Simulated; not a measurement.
# Mg3SeS2: from a guess to a relaxed structure, part 2 of 2

The task: take a trial cell of Mg3SeS2 to zero force and stress.

DFT PBE, scalar-relativistic, plane waves, PAW. The steps go on from the part before.

## (4) Full relaxation

The end of the coarse run is made exact in the group found at a tolerance of 0.06 Å and reduced to its primitive cell.

Contents of input.yaml:

```yaml
crystal:
  lattice:
    - [5.3612982657, 0.0, 0.0]
    - [-2.6806491329, 4.6430204954, 0.0]
    - [0.0, 0.0, 4.9374556715]
  atoms:
    - { symbol: Mg, position: [0.3333333333, 0.6666666667, 0.0] }
    - { symbol: Mg, position: [0.6666666667, 0.3333333333, 0.0] }
    - { symbol: Mg, position: [0.0, 0.0, 0.5] }
    - { symbol: Se, position: [0.0, 0.0, 0.0] }
    - { symbol: S, position: [0.3333333333, 0.6666666667, 0.5] }
    - { symbol: S, position: [0.6666666667, 0.3333333333, 0.5] }
basis:
  ecutwfc: 420
kpoints:
  mp_grid: { grid: [12, 12, 8] }
hamiltonian:
  xc: pbe
scf:
  occupations: { method: gaussian, width: 0.1 }
output:
  forces: true
  stress: true
  eigenvalues: true
relax:
  adjacent_minimum: "off"
  f_tol: 0.01
  max_steps: 80
  cell: { stress_tol: 0.05 }
```

The run is started by

```bash
$ dft run input.yaml --threads 1 --pin off --max-ram 2560MiB --backend cpu --events-out ev --progress --plain --runs-dir out
```

The program printed:

```text
Warning: RAYON_NUM_THREADS=1 ignored (pool sized by the plan → 1); use --threads N
Engine: dft, x86_64-unknown-linux-gnu
Pseudopotentials: kind: paw
Pseudopotential: Mg, paw, valence charge 10, recommended cutoff 420 eV (normal), Mg.paw
Pseudopotential: Se, paw, valence charge 16, recommended cutoff 420 eV (normal), Se.paw
Pseudopotential: S, paw, valence charge 6, recommended cutoff 420 eV (normal), S.paw
Functional definition: PBE
  parameter kappa = 0.804
  parameter beta = 0.06672455060314922
  exchange = pbe_x(kappa = kappa, mu = beta*pi^2/3)
  correlation = pbe_c(beta = beta)
Crystal: 6 atoms, lattice volume = 122.906 Å³
Basis set: ecut = 420 eV, 2399 PW (Γ), exchange–correlation on 72×72×72 points (8 copies of the dense FFT grid, shifted against one another)
Bands: 35, of which v1, the nominal top of the filled ones, is band 29 counted from 1 (28 counted from 0)
Symmetry: 24 space group operations
Space group: P6/mmm (ITA 191), of the structure as read, at distance tolerance 5.0e-5 Å
k-points: 95 of 1152
Non-local potential: Mg, projectors of the file, l = 0: 3, l = 1: 2, l = 2: 1
Non-local potential: Se, projectors of the file, l = 0: 2, l = 1: 2, l = 2: 3, l = 3: 1
Non-local potential: S, projectors of the file, l = 0: 2, l = 1: 2, l = 2: 2
PAW form: soft (Blöchl's): semilocal exchange-correlation on the pseudo side does not see the compensation charge
PAW one-centre angular grid: Mg, 110 points (default); XC on 64 Gauss nodes
PAW one-centre angular grid: Se, 590 points (default); XC on 64 Gauss nodes
PAW one-centre angular grid: S, 110 points (default); XC on 64 Gauss nodes
Initial density: superposition of atomic densities (neutral atoms: chi_scale 0, normalization atom), corrected by the library's trained network
Initial wavefunctions: pseudopotential atomic-orbital guess
Functional: x = pbe(κ = 0.804, μ = 0.2195149727645171), c = pbe(β = 0.06672455060314922)
SCF iter   1: F=—  HF=-13048.481115 eV  |F-HF|=—  |Δ(HF+E_count)|=         —  Δρ=3.60e-3  dr2=4.86e-2  ethr=1.77e-3  ⟨swp⟩=7.0  Hψ=14011  notcnv=0
preconditioner: auto → Kerker (q_TF=auto, 2.407 Å⁻¹)  [metal: Δε(μ)=0.014 eV  Ē_g=8.529 eV  σ=0.100 eV  W_gap=0.08  n_scr=26 (ndim 8)  ℏωp=16.4 eV  f_vac=0.000  D(μ)=2.37/eV (n_scr^D=20)]
SCF iter   2: F=—  HF=-13048.472015 eV  |F-HF|=—  |Δ(HF+E_count)|=   9.10e-3  Δρ=1.44e-3  dr2=8.03e-3  ethr=8.38e-5  ⟨swp⟩=1.2  Hψ=4102  notcnv=0
SCF iter   3: F=—  HF=-13048.470678 eV  |F-HF|=—  |Δ(HF+E_count)|=   1.34e-3  Δρ=6.24e-4  dr2=1.13e-3  ethr=1.38e-5  ⟨swp⟩=2.0  Hψ=3563  notcnv=0
SCF iter   4: F=—  HF=-13048.470487 eV  |F-HF|=—  |Δ(HF+E_count)|=   1.90e-4  Δρ=2.55e-4  dr2=1.67e-4  ethr=1.96e-6  ⟨swp⟩=2.0  Hψ=5590  notcnv=0
SCF iter   5: F=—  HF=-13048.470396 eV  |F-HF|=—  |Δ(HF+E_count)|=   9.11e-5  Δρ=9.77e-5  dr2=2.26e-5  ethr=2.89e-7  ⟨swp⟩=2.0  Hψ=5646  notcnv=0
SCF iter   6: F=—  HF=-13048.470549 eV  |F-HF|=—  |Δ(HF+E_count)|=   1.52e-4  Δρ=3.81e-5  dr2=3.18e-6  ethr=3.90e-8  ⟨swp⟩=2.0  Hψ=5073  notcnv=0
SCF iter   7: F=—  HF=-13048.470548 eV  |F-HF|=—  |Δ(HF+E_count)|=   4.47e-7  Δρ=1.09e-5  dr2=2.64e-7  ethr=5.49e-9  ⟨swp⟩=3.0  Hψ=6138  notcnv=0
SCF iter   8: F=-13048.470548 eV  HF=-13048.470548 eV  |F-HF|=1.18e-8  |Δ(HF+E_count)|=   6.57e-8  Δρ=2.93e-6  dr2=1.81e-8  ethr=1.72e-10  ⟨swp⟩=8.5  Hψ=14167  notcnv=0
SCF 1 converged in 8 iterations: F = -13048.470548 eV  dr2 = 1.81e-8
relax step   1: F+E_penalty+E_count = -13048.47054798 eV  Δ(F+E_penalty+E_count) = +0.000e0 eV  max|allowed force component| = 2.220e-16 eV/Å  Δτ_max = 0.0000 Å  P = +0.020 GPa  Ω = 122.906 Å³  (8 SCF iters, dr2 threshold 1.00e-7 eV, accepted)
Crystal: 6 atoms, lattice volume = 122.521 Å³
Initial density: handed on by an earlier stage of this run
Initial wavefunctions: those handed on with the density
iter 1 solved again at ethr=9.63e-7 eV; its pass at ethr=3.10e-3 eV (dr2=5.58e-4 eV) is discarded
SCF iter   1: F=—  HF=-13048.470896 eV  |F-HF|=—  |Δ(HF+E_count)|=         —  Δρ=3.89e-4  dr2=5.26e-4  ethr=9.63e-7  ⟨swp⟩=2.1  Hψ=14780  notcnv=0
preconditioner: auto → Kerker (q_TF=auto, 2.409 Å⁻¹)  [metal: Δε(μ)=0.023 eV  Ē_g=8.569 eV  σ=0.100 eV  W_gap=0.13  n_scr=26 (ndim 8)  ℏωp=16.4 eV  f_vac=0.000  D(μ)=2.48/eV (n_scr^D=20)]
SCF iter   2: F=—  HF=-13048.470807 eV  |F-HF|=—  |Δ(HF+E_count)|=   8.90e-5  Δρ=1.58e-4  dr2=8.36e-5  ethr=9.07e-7  ⟨swp⟩=1.5  Hψ=3409  notcnv=0
SCF iter   3: F=—  HF=-13048.470937 eV  |F-HF|=—  |Δ(HF+E_count)|=   1.30e-4  Δρ=6.55e-5  dr2=1.33e-5  ethr=1.44e-7  ⟨swp⟩=1.3  Hψ=3354  notcnv=0
SCF iter   4: F=—  HF=-13048.470934 eV  |F-HF|=—  |Δ(HF+E_count)|=   3.61e-6  Δρ=2.22e-5  dr2=7.95e-7  ethr=2.29e-8  ⟨swp⟩=2.0  Hψ=4005  notcnv=0
SCF iter   5: F=-13048.470933 eV  HF=-13048.470933 eV  |F-HF|=1.17e-7  |Δ(HF+E_count)|=   2.00e-7  Δρ=7.27e-6  dr2=1.06e-7  ethr=3.27e-10  ⟨swp⟩=5.1  Hψ=13936  notcnv=0
SCF 2 converged in 5 iterations: F = -13048.470933 eV  dr2 = 1.06e-7
relax step   2: F+E_penalty+E_count = -13048.47093321 eV  Δ(F+E_penalty+E_count) = -3.852e-4 eV  max|allowed force component| = 5.551e-17 eV/Å  Δτ_max = 0.0000 Å  P = +0.100 GPa  Ω = 122.521 Å³  energy of the carried Pulay correction = +1.082e-5 eV  (5 SCF iters, dr2 threshold 1.90e-7 eV, accepted)
Crystal: 6 atoms, lattice volume = 122.337 Å³
Basis set: ecut = 420 eV, 2387 PW (Γ), exchange–correlation on 72×72×72 points (8 copies of the dense FFT grid, shifted against one another)
iter 1 solved again at ethr=2.11e-5 eV; its pass at ethr=3.10e-3 eV (dr2=1.23e-2 eV) is discarded
SCF iter   1: F=—  HF=-13048.472944 eV  |F-HF|=—  |Δ(HF+E_count)|=         —  Δρ=1.79e-3  dr2=1.19e-2  ethr=2.11e-5  ⟨swp⟩=1.1  Hψ=15211  notcnv=0
preconditioner: auto → Kerker (q_TF=auto, 2.409 Å⁻¹)  [metal: Δε(μ)=0.039 eV  Ē_g=8.547 eV  σ=0.100 eV  W_gap=0.21  n_scr=26 (ndim 8)  ℏωp=16.4 eV  f_vac=0.000  D(μ)=2.33/eV (n_scr^D=20)]
SCF iter   2: F=—  HF=-13048.471046 eV  |F-HF|=—  |Δ(HF+E_count)|=   1.90e-3  Δρ=7.28e-4  dr2=2.04e-3  ethr=2.05e-5  ⟨swp⟩=1.3  Hψ=3375  notcnv=0
SCF iter   3: F=—  HF=-13048.470629 eV  |F-HF|=—  |Δ(HF+E_count)|=   4.17e-4  Δρ=2.91e-4  dr2=2.79e-4  ethr=3.52e-6  ⟨swp⟩=1.1  Hψ=3345  notcnv=0
SCF iter   4: F=—  HF=-13048.470718 eV  |F-HF|=—  |Δ(HF+E_count)|=   8.93e-5  Δρ=7.92e-5  dr2=1.25e-5  ethr=4.81e-7  ⟨swp⟩=2.0  Hψ=3997  notcnv=0
SCF iter   5: F=—  HF=-13048.470716 eV  |F-HF|=—  |Δ(HF+E_count)|=   2.00e-6  Δρ=2.17e-5  dr2=1.29e-6  ethr=2.15e-8  ⟨swp⟩=2.0  Hψ=5804  notcnv=0
SCF iter   6: F=—  HF=-13048.470716 eV  |F-HF|=—  |Δ(HF+E_count)|=   7.49e-7  Δρ=1.41e-5  dr2=3.57e-7  ethr=4.94e-10  ⟨swp⟩=5.8  Hψ=14259  notcnv=0
SCF iter   7: F=-13048.470716 eV  HF=-13048.470716 eV  |F-HF|=2.23e-8  |Δ(HF+E_count)|=   4.81e-8  Δρ=3.92e-6  dr2=3.88e-8  ethr=4.94e-10  ⟨swp⟩=4.1  Hψ=10501  notcnv=0
SCF 3 converged in 7 iterations: F = -13048.470716 eV  dr2 = 3.88e-8
relax step   3: F+E_penalty+E_count = -13048.47071562 eV  Δ(F+E_penalty+E_count) = +2.176e-4 eV  max|allowed force component| = 1.604e-16 eV/Å  Δτ_max = 0.0000 Å  P = -0.243 GPa  Ω = 122.337 Å³  energy of the carried Pulay correction = +1.553e-5 eV  (7 SCF iters, dr2 threshold 2.86e-7 eV, rejected (line search))
Crystal: 6 atoms, lattice volume = 122.219 Å³
iter 1 solved again at ethr=4.42e-6 eV; its pass at ethr=3.10e-3 eV (dr2=2.56e-3 eV) is discarded
SCF iter   1: F=—  HF=-13048.471825 eV  |F-HF|=—  |Δ(HF+E_count)|=         —  Δρ=8.26e-4  dr2=2.53e-3  ethr=4.42e-6  ⟨swp⟩=2.2  Hψ=14801  notcnv=0
preconditioner: auto → Kerker (q_TF=auto, 2.410 Å⁻¹)  [metal: Δε(μ)=0.022 eV  Ē_g=8.586 eV  σ=0.100 eV  W_gap=0.12  n_scr=26 (ndim 8)  ℏωp=16.5 eV  f_vac=0.000  D(μ)=2.49/eV (n_scr^D=20)]
SCF iter   2: F=—  HF=-13048.471433 eV  |F-HF|=—  |Δ(HF+E_count)|=   3.92e-4  Δρ=3.28e-4  dr2=3.94e-4  ethr=4.35e-6  ⟨swp⟩=1.6  Hψ=3406  notcnv=0
SCF iter   3: F=—  HF=-13048.471351 eV  |F-HF|=—  |Δ(HF+E_count)|=   8.23e-5  Δρ=1.40e-4  dr2=6.77e-5  ethr=6.80e-7  ⟨swp⟩=1.1  Hψ=3340  notcnv=0
SCF iter   4: F=—  HF=-13048.471488 eV  |F-HF|=—  |Δ(HF+E_count)|=   1.37e-4  Δρ=4.71e-5  dr2=4.36e-6  ethr=1.17e-7  ⟨swp⟩=2.1  Hψ=4174  notcnv=0
SCF iter   5: F=—  HF=-13048.471486 eV  |F-HF|=—  |Δ(HF+E_count)|=   2.27e-6  Δρ=2.08e-5  dr2=9.98e-7  ethr=7.52e-9  ⟨swp⟩=2.0  Hψ=5791  notcnv=0
SCF iter   6: F=—  HF=-13048.471485 eV  |F-HF|=—  |Δ(HF+E_count)|=   2.61e-7  Δρ=9.59e-6  dr2=1.82e-7  ethr=1.72e-9  ⟨swp⟩=2.0  Hψ=5809  notcnv=0
SCF iter   7: F=—  HF=-13048.471485 eV  |F-HF|=—  |Δ(HF+E_count)|=   2.81e-8  Δρ=3.03e-6  dr2=1.98e-8  ethr=3.14e-10  ⟨swp⟩=2.3  Hψ=5541  notcnv=0
SCF iter   8: F=—  HF=-13048.471485 eV  |F-HF|=—  |Δ(HF+E_count)|=   2.73e-9  Δρ=8.34e-7  dr2=2.17e-9  ethr=3.41e-11  ⟨swp⟩=2.0  Hψ=4205  notcnv=0
SCF iter   9: F=—  HF=-13048.471485 eV  |F-HF|=—  |Δ(HF+E_count)|=  6.31e-10  Δρ=2.31e-7  dr2=1.20e-10  ethr=3.74e-12  ⟨swp⟩=2.5  Hψ=5099  notcnv=0
SCF iter  10: F=-13048.471485 eV  HF=-13048.471485 eV  |F-HF|=1.82e-12  |Δ(HF+E_count)|=    0.00e0  Δρ=6.62e-8  dr2=8.71e-12  ethr=1.00e-12  ⟨swp⟩=4.0  Hψ=10534  notcnv=0
SCF 4 converged in 10 iterations: F = -13048.471485 eV  dr2 = 8.71e-12
relax step   4: F+E_penalty+E_count = -13048.47148535 eV  Δ(F+E_penalty+E_count) = -5.521e-4 eV  max|allowed force component| = 7.016e-17 eV/Å  Δτ_max = 0.0000 Å  P = -0.001 GPa  Ω = 122.219 Å³  energy of the carried Pulay correction = +1.914e-5 eV  (10 SCF iters, accepted)
Initial wavefunctions: pseudopotential atomic-orbital guess (no wavefunctions were taken with the density)
iter 1 solved again at ethr=1.70e-7 eV; its pass at ethr=3.10e-3 eV (dr2=9.88e-5 eV) is discarded
SCF iter   1: F=—  HF=-13048.471235 eV  |F-HF|=—  |Δ(HF+E_count)|=         —  Δρ=8.42e-5  dr2=1.83e-7  ethr=1.70e-7  ⟨swp⟩=2.9  Hψ=21475  notcnv=0
preconditioner: auto → Kerker (q_TF=auto, 2.410 Å⁻¹)  [metal: Δε(μ)=0.013 eV  Ē_g=8.578 eV  σ=0.100 eV  W_gap=0.07  n_scr=26 (ndim 8)  ℏωp=16.5 eV  f_vac=0.000  D(μ)=2.46/eV (n_scr^D=20)]
SCF iter   2: F=—  HF=-13048.471446 eV  |F-HF|=—  |Δ(HF+E_count)|=   2.11e-4  Δρ=4.26e-5  dr2=4.66e-8  ethr=3.15e-10  ⟨swp⟩=2.3  Hψ=6141  notcnv=0
SCF iter   3: F=—  HF=-13048.471466 eV  |F-HF|=—  |Δ(HF+E_count)|=   2.03e-5  Δρ=1.97e-6  dr2=4.33e-10  ethr=8.04e-11  ⟨swp⟩=2.0  Hψ=3946  notcnv=0
SCF iter   4: F=-13048.471466 eV  HF=-13048.471466 eV  |F-HF|=2.04e-10  |Δ(HF+E_count)|=   3.45e-8  Δρ=4.16e-7  dr2=4.09e-11  ethr=1.00e-12  ⟨swp⟩=5.7  Hψ=13796  notcnv=0
SCF 5 converged in 4 iterations: F = -13048.471466 eV  dr2 = 4.09e-11
relax step   5: F+E_penalty+E_count = -13048.47146637 eV  Δ(F+E_penalty+E_count) = +1.898e-5 eV  max|allowed force component| = 5.860e-17 eV/Å  Δτ_max = 0.0000 Å  P = -0.001 GPa  Ω = 122.219 Å³  stress off target by 2.44e-3 GPa  SCF on the basis re-selected at this cell (its energy is not comparable with the rows above)  (4 SCF iters)
basis re-selected at this cell: Δ(F+E_penalty+E_count) = +1.898e-5 eV, ΔP = +0.000 GPa vs the last step (what re-selecting the basis moved, of the pressure what is left beyond the Pulay correction that the steps carried, after the strain that the cell walked since its last selection, with what the two solves' SCF thresholds leave and, on support functions, any second-order correction that the steps lacked; it is no measure of the basis error at this ecutwfc). This SCF's stress stands 2.44e-3 GPa from its target on what of the cell is left free (relax.cell.stress_tol is 5.00e-2 GPa) and its largest allowed force component is 5.86e-17 eV/Å (relax.f_tol is 1.00e-2 eV/Å): within both
SCF converged after 4 iterations
Free energy (F): -13048.471466 eV
Harris-Foulkes:  -13048.471466 eV  (|F-HF|=2.04e-10)
Internal energy: -13048.459142 eV  (E = F + TS)
E sigma→0 (E₀):  -13048.465304 eV
Entropy (-TS):   -0.012324 eV (-2.054 meV/atom)
Fermi energy:    7.370289 eV
--- Per-component energies (eV) ---
  E_band       = -1433.955564
  E_kinetic    = 559.951398
  E_local      = -7684.622831  (includes V_loc(G=0)·N_el)
  E_nonlocal   = -252.742459
  E_hartree    = 3103.455943
  E_xc         = -386.025615
  E_vxc        = -386.169357  (∫ρ·V_xc dr)
  E_paw        = -3990.070171  (= ΣΔE_a)
  E_vpaw       = 122.716249  (= ΣTr[D̂ρ^β])
  E_aug_tail   = -0.000593  (compensation charges beyond the density's cutoff)
  E_ewald      = -4398.404813
  E_smearing   = -0.012324  (= −TS)
  E_closure    = -0.000000  (closes the sum)
  Σ components = -13048.471466   (vs F -13048.471466, Δ=0.00e0)
--- Forces (eV/Å), atoms counted from 1 ---
  atom   1  Mg     0.00000000    -0.00000000     0.00000000
  atom   2  Mg    -0.00000000     0.00000000     0.00000000
  atom   3  Mg     0.00000000     0.00000000     0.00000000
  atom   4  Se     0.00000000     0.00000000     0.00000000
  atom   5  S      0.00000000     0.00000000     0.00000000
  atom   6  S     -0.00000000    -0.00000000     0.00000000
  max |Σ_I F_I| component: 1.85e-17 eV/Å
--- Stress (GPa, compression-positive) ---
        0.000258      -0.000000       0.000000
       -0.000000       0.000258       0.000000
        0.000000       0.000000      -0.002443
  P = ⅓ Tr σ = -0.0006 GPa (-0.006 kbar)
--- Band table (eV; the first three rows and the last of 95) ---
  k-point 0: bands = ["-69.5945", "-69.5922", "-69.1637", "-40.8068", "-40.8068", "-40.7633", "-40.7633", "-40.7591", "-36.3973", "-36.3973", "-36.3812", "-36.3812", "-36.2704", "-36.2672", "-35.9269", "-35.9139", "-35.9139", "-6.6660", "-5.3255", "-3.9350", "2.2182", "3.2919", "3.2919", "3.6795", "3.6795", "4.5850", "4.8541", "5.6236", "6.6700", "6.6700", "8.7619", "9.6197", "9.6197", "11.3369", "12.5408"]
  k-point 1: bands = ["-69.5945", "-69.5922", "-69.1637", "-40.8068", "-40.8068", "-40.7633", "-40.7633", "-40.7593", "-36.3973", "-36.3973", "-36.3812", "-36.3812", "-36.2704", "-36.2672", "-35.9267", "-35.9139", "-35.9139", "-6.6258", "-5.3577", "-3.9241", "2.1305", "3.3366", "3.3366", "3.7122", "3.7122", "4.1674", "4.7503", "6.1454", "6.5368", "6.5368", "9.1189", "9.2697", "9.2697", "11.6349", "12.5865"]
  k-point 2: bands = ["-69.5945", "-69.5922", "-69.1637", "-40.8068", "-40.8068", "-40.7634", "-40.7634", "-40.7596", "-36.3973", "-36.3973", "-36.3812", "-36.3812", "-36.2705", "-36.2673", "-35.9263", "-35.9139", "-35.9139", "-6.5162", "-5.4488", "-3.8973", "1.9793", "3.4562", "3.4562", "3.5214", "3.7961", "3.7961", "4.5178", "6.2198", "6.2198", "7.1297", "8.6511", "8.6511", "10.0094", "12.4473", "12.6857"]
  k-point 94: bands = ["-69.5934", "-69.5934", "-69.1637", "-40.8068", "-40.8068", "-40.7634", "-40.7634", "-40.7600", "-36.3990", "-36.3893", "-36.3893", "-36.3795", "-36.2690", "-36.2690", "-35.9257", "-35.9139", "-35.9139", "-6.2043", "-4.8306", "-4.8306", "1.5199", "1.6192", "1.6192", "4.6014", "4.8449", "4.8449", "5.0707", "5.0707", "7.7152", "8.2708", "10.6412", "10.6412", "11.9826", "12.1149", "12.1149"]
--- Relaxed structure (4 steps of the walk, 3 accepted, 1 SCFs on fresh bases) ---
  F+E_penalty+E_count = -13048.47146637 eV   max|allowed force component| = 5.860e-17 eV/Å   (the final SCF, on the basis selected at the relaxed cell)
  cell:  # Å, volume = 122.2187 Å³
    - [5.333970442176557, 2.8720343523263195e-11, 0.0]
    - [-2.666985221113151, 4.619353905945853, 0.0]
    - [0.0, 0.0, 4.9602739200116845]
  atoms:
    - { symbol: Mg, position: [0.33333333333333337, 0.6666666666666667, 0.0] }
    - { symbol: Mg, position: [0.6666666666666667, 0.33333333333333337, 0.0] }
    - { symbol: Mg, position: [1.1015269022678755e-34, -9.102579390074503e-35, 0.5] }
    - { symbol: Se, position: [1.684198211268236e-34, -7.028573959476446e-35, 0.0] }
    - { symbol: S, position: [0.33333333333333337, 0.6666666666666667, 0.5] }
    - { symbol: S, position: [0.6666666666666667, 0.33333333333333337, 0.5] }
```

It took 3.4 min on 1 thread of Intel Xeon at 2.50GHz (Skylake/Cascade Lake), shared host; peak memory 0.6 GiB.

Relaxation path:

```
step  E - E(step 1) (eV/cell)  largest force component (eV/Å)  pressure (GPa)  volume (Å³)
   1                   0.0000                          0.0000            0.02       122.91
   2                  -0.0004                          0.0000            0.10       122.52
   3                  -0.0002                          0.0000           -0.24       122.34
   4                  -0.0009                          0.0000            0.00       122.22
   5                  -0.0009                          0.0000            0.00       122.22
```

Step 1 is the start. Step 5 repeats the geometry before it on a plane-wave basis chosen anew for that cell, so its energy need not be comparable with the rows above. Step 3 was tried and not accepted.

|  | before | after | change |
| --- | --- | --- | --- |
| a (Å) | 5.361 | 5.334 | -0.5 % |
| b (Å) | 5.361 | 5.334 | -0.5 % |
| c (Å) | 4.937 | 4.960 | +0.5 % |
| volume (Å³/atom) | 20.48 | 20.37 | -0.6 % |
| shortest distance (Å) | 2.469 | 2.480 | +0.5 % |
| space group (0.01 Å) | P6/mmm | P6/mmm | same |

The run keeps the 24 symmetry operations of the start, so it could not have lowered the symmetry.

## (5) Changing settings: mp_grid.grid [8, 8, 5], pseudopotentials.kind nc

Contents of input.yaml:

```yaml
crystal:
  lattice:
    - [5.3339704422, 0.0, 0.0]
    - [-2.6669852211, 4.6193539059, 0.0]
    - [0.0, 0.0, 4.96027392]
  atoms:
    - { symbol: Mg, position: [0.3333333333, 0.6666666667, 0.0] }
    - { symbol: Mg, position: [0.6666666667, 0.3333333333, 0.0] }
    - { symbol: Mg, position: [0.0, 0.0, 0.5] }
    - { symbol: Se, position: [0.0, 0.0, 0.0] }
    - { symbol: S, position: [0.3333333333, 0.6666666667, 0.5] }
    - { symbol: S, position: [0.6666666667, 0.3333333333, 0.5] }
basis:
  ecutwfc: 420
kpoints:
  mp_grid: { grid: [8, 8, 5] }
hamiltonian:
  xc: pbe
  pseudopotentials: { kind: nc }
scf:
  occupations: { method: gaussian, width: 0.1 }
output:
  forces: true
  eigenvalues: true
  stress: true
```

The run is started by

```bash
$ dft run input.yaml --threads 1 --pin off --max-ram 2560MiB --backend cpu --events-out ev --progress --plain --runs-dir out
```

The program printed (excerpt; [...] marks lines left out):

```text
Warning: basis.ecutwfc = 420 eV is below the records' recommended 1170.089609 eV, and the density's cutoff is lower with it unless basis.ecutrho_ratio is high enough to keep the records' density cutoff: compare with a run at a higher cutoff
Warning: RAYON_NUM_THREADS=1 ignored (pool sized by the plan → 1); use --threads N
[...]
Pseudopotentials: kind: nc
Pseudopotential: Mg, nc, valence charge 10, recommended cutoff 1142.878222 eV (normal), Mg.nc.paw
Pseudopotential: Se, nc, valence charge 16, recommended cutoff 1170.089609 eV (normal), Se.nc.paw
Pseudopotential: S, nc, valence charge 6, recommended cutoff 770 eV (normal), S.nc.paw (PseudoDojo's, or run here from an input of PseudoDojo's: the run reads no file of this project's for it)
Functional definition: PBE
[...]
Crystal: 6 atoms, lattice volume = 122.219 Å³
Basis set: ecut = 420 eV, 2387 PW (Γ), exchange–correlation on 72×72×72 points (8 copies of the dense FFT grid, shifted against one another)
[...]
k-points: 30 of 320
[...]
SCF iter   1: F=—  HF=-8456.863677 eV  |F-HF|=—  |Δ(HF+E_count)|=         —  Δρ=5.23e-1  dr2=7.69e1  ethr=3.10e-3  ⟨swp⟩=7.3  Hψ=5121  notcnv=0
[...]
SCF iter   9: F=-8418.427920 eV  HF=-8418.427920 eV  |F-HF|=3.25e-8  |Δ(HF+E_count)|=   6.33e-8  Δρ=4.25e-6  dr2=5.63e-8  ethr=1.72e-10  ⟨swp⟩=13.0  Hψ=5417  notcnv=0
[...]
SCF converged after 9 iterations
Free energy (F): -8418.427920 eV
[...]
E sigma→0 (E₀):  -8418.421032 eV
Entropy (-TS):   -0.013776 eV (-2.296 meV/atom)
Fermi energy:    7.446223 eV
[...]
--- Forces (eV/Å), atoms counted from 1 ---
  atom   1  Mg    -0.00000000    -0.00000000     0.00000000
  atom   2  Mg    -0.00000000     0.00000000    -0.00000000
  atom   3  Mg     0.00000000    -0.00000000     0.00000000
  atom   4  Se    -0.00000000    -0.00000000     0.00000000
  atom   5  S     -0.00000000    -0.00000000     0.00000000
  atom   6  S     -0.00000000     0.00000000    -0.00000000
[...]
--- Stress (GPa, compression-positive) ---
       -2.432658       0.000000       0.000000
        0.000000      -2.432658       0.000000
        0.000000       0.000000      -1.178617
  P = ⅓ Tr σ = -2.0146 GPa (-20.146 kbar)
--- Band table (eV; the first three rows and the last of 30) ---
[...]
```

Run time: 11 s. Hardware: 1 thread of Intel Xeon at 2.50GHz (Skylake/Cascade Lake), shared host; peak memory 0.35 GiB.

```
    run     ending   energy change  pressure (GPa)  gap (eV)  force (eV/Å)  cycles     time
 step 4  converged               -             0.0      0.00          0.00       -  3.4 min
variant  converged  not comparable            -2.0      0.00          0.00       9     11 s
```

Total energies don't compare across a change of potentials; the pressure goes from 0.0 to -2.0 GPa. The k-point mesh changed too. The cutoff is far under what these potentials recommend, so these values carry a basis error that can be large.

## (6) Results

This closing draws on all 2 parts. Changes of volume or cell count from the first structure of part 1.

| quantity | value |
| --- | --- |
| symmetry at the end (tolerance 0.05 Å) | space group P6/mmm (No. 191) |
| conventional cell | a = 5.334 Å, b = 5.334 Å, c = 4.960 Å, α = 90.00°, β = 90.00°, γ = 120.00° |
| volume | 20.37 Å³/atom |
| energy over the elements | -0.64 eV/atom |
| gap on the mesh | none (metal) |

In words: The space group P6/mmm (No. 191) is kept, and the volume per atom shrinks by 15.1 % from the first guess. A negative formation energy is needed for stability but isn't enough; other structures and compounds were not set against it here. No finished test with a distortion of lower symmetry is shown, so the end may be a saddle point. The final runs have no spin polarisation, so a magnetic state may lie lower.
